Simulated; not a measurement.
# Cu2Cl: a trial structure relaxed

Aim: relax Cu2Cl from this start, cubic Laves (C15) type (Fd-3m, No. 227), and see where it ends.

Program: an electronic-structure code. Level of theory: DFT PBE, scalar-relativistic, plane waves, PAW. These are calculated values, not measurements.

## (1) The system as given

The structure is cubic, space group Fd-3m (No. 227). Conventional cell: a = 7.460 Å, b = 7.460 Å, c = 7.460 Å, α = 90.00°, β = 90.00°, γ = 90.00°. Around Cu (site symmetry -3m) lie 6 Cu at 2.64 Å and 6 Cl at 3.09 Å. Cl (site symmetry -43m) is surrounded by 12 Cu at 3.09 Å.

Coordinates:

```xyz
6
Lattice="0.0000 3.7302 3.7302 3.7302 0.0000 3.7302 3.7302 3.7302 0.0000" Properties=species:S:1:pos:R:3 pbc="T T T"
Cu    4.6628    4.6628    4.6628
Cu    4.6628    2.7977    2.7977
Cu    2.7977    2.7977    4.6628
Cu    2.7977    4.6628    2.7977
Cl    0.0000    0.0000    0.0000
Cl    1.8651    1.8651    1.8651
```

This is candidate A: cubic Laves (C15) type (Fd-3m, No. 227).

## (2) Probe: one point at the start (candidate A)

input.yaml

```yaml
crystal:
  lattice:
    - [0.0, 3.7302241112, 3.7302241112]
    - [3.7302241112, 0.0, 3.7302241112]
    - [3.7302241112, 3.7302241112, 0.0]
  atoms:
    - { symbol: Cu, position: [0.625, 0.625, 0.625], spin: 1.0 }
    - { symbol: Cu, position: [0.125, 0.625, 0.625], spin: 1.0 }
    - { symbol: Cu, position: [0.625, 0.625, 0.125], spin: 1.0 }
    - { symbol: Cu, position: [0.625, 0.125, 0.625], spin: 1.0 }
    - { symbol: Cl, position: [0.0, 0.0, 0.0] }
    - { symbol: Cl, position: [0.25, 0.25, 0.25] }
basis:
  ecutwfc: 420
kpoints:
  mp_grid: { grid: [4, 4, 4] }
hamiltonian:
  xc: pbe
scf:
  occupations: { method: gaussian, width: 0.1 }
  lower_state_search: "off"
output:
  forces: true
  stress: true
  eigenvalues: true
  populations: true
magnetization:
  spin_polarized: true
```

Command:

```bash
> dft run input.yaml --threads 1 --pin off --max-ram 2560MiB --backend cpu --events-out ev --progress --plain --runs-dir out
```

The log of the run, cut to the lines that bear on the results:

```text
Warning: RAYON_NUM_THREADS=1 ignored (pool sized by the plan → 1); use --threads N
[...]
Pseudopotentials: kind: paw
Pseudopotential: Cu, paw, valence charge 19, recommended cutoff 420 eV (normal), Cu.paw
Pseudopotential: Cl, paw, valence charge 7, recommended cutoff 420 eV (normal), Cl.paw
Functional definition: PBE
[...]
Crystal: 6 atoms, lattice volume = 103.809 Å³
Basis set: ecut = 420 eV, 2085 PW (Γ), exchange–correlation on 72×72×72 points (8 copies of the dense FFT grid, shifted against one another)
Bands: 57, of which v1, the nominal top of the filled ones, is band 45 counted from 1 (44 counted from 0)
Symmetry: 48 space group operations
Space group: Fd-3m (ITA 227), of the structure as read, at distance tolerance 4.7e-5 Å
Magnetic group: BNS 227.128 (UNI 1630), of the structure as read, at distance tolerance 4.7e-5 Å
k-points: 8 of 64
[...]
WARN: the starting moments were not kept: the SCF closed with an absolute magnetisation of 9.6e-5 μB, where they sum to 4 μB in size (4 sites). That is at most 0.1 of that sum. Measured as dr2_m measures the in/out step, that magnetisation stands 4.9e-10 eV from none, at or under the [...]
--- Forces (eV/Å), atoms counted from 1 ---
  atom   1  Cu     0.00000000    -0.00000000     0.00000000
  atom   2  Cu     0.00000000    -0.00000000    -0.00000000
  atom   3  Cu     0.00000000    -0.00000000    -0.00000000
  atom   4  Cu     0.00000000    -0.00000000     0.00000000
  atom   5  Cl     0.00000000    -0.00000000     0.00000000
  atom   6  Cl     0.00000000     0.00000000     0.00000000
[...]
--- Stress (GPa, compression-positive) ---
       -5.488491       0.000000       0.000000
        0.000000      -5.488491       0.000000
       -0.000000      -0.000000      -5.488491
  P = ⅓ Tr σ = -5.4885 GPa (-54.885 kbar)
--- Band table (eV; the first three rows and the last of 16) ---
[...]
--- Löwdin populations: 6 sites ---
  site symbol       q [e]    m [muB]
     0     Cu     18.6757    -0.0000
     1     Cu     18.6757    -0.0000
     2     Cu     18.6757    -0.0000
     3     Cu     18.6757    -0.0000
     4     Cl      7.4233    -0.0000
     5     Cl      7.4233    -0.0000
  spilling = 0.005006 (of n_electrons = 90.000000)
```

Run time: 9.8 s. Hardware: 1 thread of Arm Neoverse V2, shared host; peak memory 0.4 GiB.

Per atom:

```
atom  Löwdin electrons
 Cu1             18.68
 Cu2             18.68
 Cu3             18.68
 Cu4             18.68
 Cl5              7.42
 Cl6              7.42
```

The Löwdin counts miss 0.45 of the 90 electrons, which the atomic orbitals do not span, so they are no charges.

Read-out: pressure -5.5 GPa, largest force 0.00 eV/Å, gap on this mesh none (metal). Stress or forces are large, so a loose relaxation on a coarse mesh comes first.

[end of part 1 of 4]
